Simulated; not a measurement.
# BHLYP/STO-3G run of BH2F (SMILES BF)

What is the electronic atomisation energy of BH2F at BHLYP/STO-3G? 

Program for the calculation: unnamed code.

39 further runs of the same task are left out: 39 set aside as unsound or not needed.

## Step 1: The structure to begin with

BH2F has 4 atoms, charge 0, and is taken as a singlet. As SMILES, `BF`. Geometry: relaxed at PBE0-D4/def2-TZVP.

Bond lengths: B1–F2 1.317 Å, B1–H3 1.197 Å, B1–H4 1.198 Å. Angles: F2–B1–H3 117.8°, F2–B1–H4 117.8°, H3–B1–H4 124.4°.

## Step 2: The energy at BHLYP/STO-3G

Input file job.yaml:

```yaml
crystal:
  periodic: [false, false, false]
  atoms:
    - {symbol: B, position_ang: [-0.027300, -0.004000, -0.030800]}
    - {symbol: F, position_ang: [1.061200, -0.296700, 0.649900]}
    - {symbol: H, position_ang: [-1.012500, -0.649100, 0.186200]}
    - {symbol: H, position_ang: [0.034200, 0.889600, -0.825600]}
basis:
  gaussian:
    orbitals: STO-3G
hamiltonian:
  xc: {name: BHLYP}
accuracy: high
```

Run with:

```sh
$ dft run job.yaml --threads 1 --pin off --max-ram 2610MiB --events-out events.jsonl --progress --plain --runs-dir runs
```

Log:

```text
Warning: RAYON_NUM_THREADS=1 ignored (pool sized by the plan → 1); use --threads N
Functional definition: BHLYP
  name "BHLYP"
  parameter a = 0.5
  exchange = (1 - a)*b88_x + a*exact_x
  correlation = lyp_c
186 factors; integrals over basis functions are off by at most 8.6e-9 eV
mean field evaluation 1: about -3376.8390 eV, gradient 1.4e1 eV
mean field evaluation 2: about -3377.2197 eV, gradient 1.1e1 eV
mean field evaluation 4: about -3377.5874 eV, gradient 1.3e-1 eV
mean field evaluation 8: about -3377.5794 eV, gradient 3.9e-4 eV
mean field evaluation 16: about -3377.5794 eV, gradient 7.4e-9 eV
mean field -3377.57943948 eV, -124.1237549955 hartree, gradient 7.4e-9 eV, S^2 0.000000; 0 other end points of the search recorded, 0 dependent functions left out
reference -3377.57945341 eV, -124.1237555074 hartree; 8, 8 occupied and 4, 4 virtual orbitals, 186 factors
Total energy: -3377.57945341 eV, -124.1237555074 hartree
```

Wall time 0.52 s (1 thread of Arm Neoverse V1, shared host).

## Step 3: The B atom at the same level

Input file input.yaml:

```yaml
crystal:
  periodic: [false, false, false]
  atoms:
    - {symbol: B, position_ang: [0.000000, 0.000000, 0.000000]}
basis:
  gaussian:
    orbitals: STO-3G
magnetization:
  spin_polarized: true
  initial_magnetization: 1
hamiltonian:
  xc: {name: BHLYP}
accuracy: high
```

Run the same way, it converges to -24.27395 Eh (log not shown).

## Step 4: The F atom, same level

Input file molecule.yaml:

```yaml
crystal:
  periodic: [false, false, false]
  atoms:
    - symbol: F
      position_ang: [0.000000, 0.000000, 0.000000]
basis:
  gaussian:
    orbitals: STO-3G
hamiltonian:
  xc: {name: BHLYP}
accuracy: high
total_charge: 0
magnetization:
  spin_polarized: true
  initial_magnetization: 1
```

Run the same way, it converges to -98.27228 Eh (log not shown).

## Step 5: The H atom at the same level

Input file job.yaml:

```yaml
crystal:
  periodic: [false, false, false]
  atoms:
    - symbol: H
      position_ang: [0.000000, 0.000000, 0.000000]
basis:
  gaussian: {orbitals: STO-3G}
magnetization: {spin_polarized: true, initial_magnetization: 1}
hamiltonian: {xc: {name: BHLYP}}
accuracy: high
```

Run the same way, it converges to -0.46466 Eh (log not shown).

## Step 6: Outcome

Level: BHLYP/STO-3G.

| quantity | value |
| --- | --- |
| molecule: total energy | -124.12376 Eh |
| B atom: total energy | -24.27395 Eh |
| B atom: ⟨S²⟩ | 0.750 |
| F atom: total energy | -98.27228 Eh |
| F atom: ⟨S²⟩ | 0.750 |
| H atom: total energy | -0.46466 Eh |
| H atom: ⟨S²⟩ | 0.750 |
| electronic atomisation energy | 17.639 eV |

In words: Taking the molecule apart into free atoms costs 17.64 eV (1702 kJ/mol), before zero-point energy and without spin-orbit coupling. In a minimal basis such a difference can be off by several eV, whatever the method.
